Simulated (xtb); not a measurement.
**C10H9IOs+ ([OsCp(C5H4I)]+) at GFN2-xTB**

Aim: a geometry optimisation of C10H9IOs+ ([OsCp(C5H4I)]+). 

The calculation is run with xtb 6.7.1.

5 further runs of the same task are left out: 5 set aside as unsound or not needed.

**1. Starting point**

C10H9IOs+ has 21 atoms, charge +1, and is taken as a doublet. As SMILES, `I[c-]12->[Os+3]3456789(<-[cH]%10[cH]->3[cH]->4[cH-]->5[cH]->6%10)<-[cH]([cH]->7[cH]->81)[cH]->92`. All atoms were displaced at random from a relaxed shape. The run starts from this shape.

Some bond lengths: Os1–C2 2.246 Å, Os1–C3 2.129 Å, C2–C3 1.342 Å, Os1–C4 2.228 Å, C3–C4 1.415 Å, Os1–C5 2.188 Å, C4–C5 1.497 Å, Os1–C6 2.217 Å, C2–C6 1.489 Å, C5–C6 1.488 Å, Os1–C12 2.332 Å, C12–I13 2.070 Å, C12–C14 1.490 Å, Os1–C15 2.301 Å, C14–C15 1.391 Å, Os1–C16 2.201 Å. Some angles: Os1–C2–C3 67.4°, Os1–C2–C6 69.4°, C3–C2–C6 109.2°, C2–Os1–C3 35.6°, C2–Os1–C4 61.2°, C2–Os1–C5 64.8°, C2–Os1–C6 39.0°, C2–Os1–C12 145.3°, C2–Os1–C15 144.0°, C2–Os1–C16 119.4°.

**2. A structure relaxation at GFN2-xTB**

The input, .CHRG:

```
1
```

The input, .UHF:

```
1
```

The input, coord:

```
$coord
      0.097868915994      0.134340630200      0.120999163760  os
     -0.521243156956      2.304350933630      3.716410985734  c
      1.876592528060      1.523289331800      3.451357999494  c
      2.062409297894     -1.138276531168      3.620110542423  c
     -0.564593474254     -2.177191262704      3.483899083360  c
     -2.238456183664      0.079538572585      3.597093678225  c
     -1.233273063453      3.980349033561      3.970125615226  h
      3.585868705045      2.595897880137      3.914227516460  h
      3.628897768903     -2.444474125771      3.763691933372  h
     -1.188070814552     -4.053009003052      3.741449856885  h
     -4.394180157592     -0.075097716193      3.776239714840  h
     -1.740664527915     -1.258973338748     -3.632733912936  c
     -4.798109116731     -3.677501524828     -3.949867751170  i
      0.924813068131     -2.168517419792     -3.596942500135  c
      2.483383586677     -0.053252482192     -3.509977303880  c
      0.893443614462      2.201644318756     -3.398748024184  c
     -1.774377241979      1.384243283550     -3.638270810481  c
      1.752947747725     -3.871689781395     -4.005047754009  h
      4.236520307015      0.123644780334     -3.750199288842  h
      1.417691435955      4.441933536762     -3.831684279336  h
     -3.413280018083      2.537146294923     -3.913887365757  h
$end
```

Started as:

```bash
xtb coord --opt vtight --gfn 2 > run.log
```

Standard output:

```text
* xtb version 6.7.1
[...]
          :  # basis functions                  69          :
[...]
          :  # electrons                        63          :
[...]
          :  Hamiltonian                  GFN2-xTB          :
[...]
          :  net charge                          1          :
          :  unpaired electrons                  1          :
[...]
   *** convergence criteria satisfied after 23 iterations ***
[...]
   *** GEOMETRY OPTIMIZATION CONVERGED AFTER 12 ITERATIONS ***
[...]
   *** convergence criteria satisfied after 3 iterations ***
[...]
         ::                     SUMMARY                     ::
         :::::::::::::::::::::::::::::::::::::::::::::::::::::
         :: total energy             -32.648067655507 Eh    ::
         :: gradient norm              0.000070497483 Eh/a0 ::
         :: HOMO-LUMO gap              2.064760072980 eV    ::
         ::.................................................::
         :: SCC energy               -33.099803835397 Eh    ::
         :: -> isotropic ES            0.073715470122 Eh    ::
         :: -> anisotropic ES         -0.007373254019 Eh    ::
         :: -> anisotropic XC          0.017458985602 Eh    ::
         :: -> dispersion             -0.021236945653 Eh    ::
         :: repulsion energy           0.451736179890 Eh    ::
         :: add. restraining           0.000000000000 Eh    ::
         :: total charge               1.000000000000 e     ::
         :::::::::::::::::::::::::::::::::::::::::::::::::::::
[...]
        32        1.4029           -0.5313630             -14.4591 (HOMO)
        33                         -0.4554845             -12.3944 (LUMO)
[...]
     #   Z          covCN         q      C6AA      α(0)
     1  76 os       8.245     0.164   315.350    29.174
     2   6 c        3.813    -0.019    20.912     6.509
     3   6 c        3.803    -0.019    20.919     6.512
     4   6 c        3.813    -0.019    20.912     6.509
     5   6 c        3.814    -0.020    20.926     6.511
     6   6 c        3.814    -0.020    20.926     6.511
     7   1 h        0.926     0.108     1.717     2.049
     8   1 h        0.926     0.109     1.707     2.043
     9   1 h        0.926     0.108     1.718     2.049
    10   1 h        0.926     0.107     1.725     2.054
    11   1 h        0.926     0.107     1.725     2.054
    12   6 c        3.821     0.065    19.485     6.282
    13  53 i        1.106     0.013   370.955    33.248
    14   6 c        3.873    -0.030    21.063     6.526
[...]
molecular dipole:
                 x           y           z       tot (Debye)
 q only:        0.293       0.202       0.172
   full:        0.481       0.346      -0.026       1.507
molecular quadrupole (traceless):
[...]
          | TOTAL ENERGY              -32.648067655507 Eh   |
          | GRADIENT NORM               0.000070497483 Eh/α |
          | HOMO-LUMO GAP               2.064760072980 eV   |
           -------------------------------------------------
[...]
```

Standard error:

```text
normal termination of xtb
```

Run time: 0.89 s. Hardware: 1 thread of Intel Xeon at 2.50GHz (Skylake/Cascade Lake), shared host.

Steps, from the record of the run:

| step | energy from the first frame kept (eV) |
| --- | --- |
| 0 | 0.0000 |
| 1 | -1.6752 |
| 2 | -2.0178 |
| 3 | -2.0490 |
| 4 | -2.0568 |
| 5 | -2.0590 |
| 6 | -2.0597 |
| 7 | -2.0598 |
| 8 | -2.0599 |
| 9 | -2.0599 |
| 10 | -2.0599 |
| 11 | -2.0599 |

After the run. Some bond lengths: Os1–C2 2.259 Å, Os1–C3 2.268 Å, C2–C3 1.425 Å, Os1–C4 2.259 Å, C3–C4 1.425 Å, Os1–C5 2.256 Å, C4–C5 1.425 Å, Os1–C6 2.255 Å, C2–C6 1.425 Å, C5–C6 1.423 Å, Os1–C12 2.295 Å, C12–I13 2.097 Å, Os1–C14 2.256 Å, C12–C14 1.426 Å, Os1–C15 2.242 Å, C14–C15 1.425 Å. Some angles: Os1–C2–C3 72.0°, Os1–C2–C6 71.5°, C3–C2–C6 108.0°, C2–Os1–C3 36.7°, C2–Os1–C4 61.3°, C2–Os1–C5 61.4°, C2–Os1–C6 36.8°, C2–Os1–C12 143.3°, C2–Os1–C14 179.3°, C2–Os1–C15 143.7°.

**3. Results**

Level: GFN2-xTB.

| quantity | value |
| --- | --- |
| total energy at the end | -32.64807 Eh |
| HOMO energy (partly filled) | -14.46 eV |
| LUMO energy | -12.39 eV |
| dispersion energy | -55.76 kJ/mol |
| mean polarisability (D4 model) | 145.8 bohr³ |

What this shows: At the final geometry: Some bond lengths: Os1–C2 2.259 Å, Os1–C3 2.268 Å, C2–C3 1.425 Å, Os1–C4 2.259 Å, C3–C4 1.425 Å, Os1–C5 2.256 Å, C4–C5 1.425 Å, Os1–C6 2.255 Å, C2–C6 1.425 Å, C5–C6 1.423 Å, Os1–C12 2.295 Å, C12–I13 2.097 Å, Os1–C14 2.256 Å, C12–C14 1.426 Å, Os1–C15 2.242 Å, C14–C15 1.425 Å. Some angles: Os1–C2–C3 72.0°, Os1–C2–C6 71.5°, C3–C2–C6 108.0°, C2–Os1–C3 36.7°, C2–Os1–C4 61.3°, C2–Os1–C5 61.4°, C2–Os1–C6 36.8°, C2–Os1–C12 143.3°, C2–Os1–C14 179.3°, C2–Os1–C15 143.7°. The optimisation took 12 steps and changed the energy by -2.060 eV.
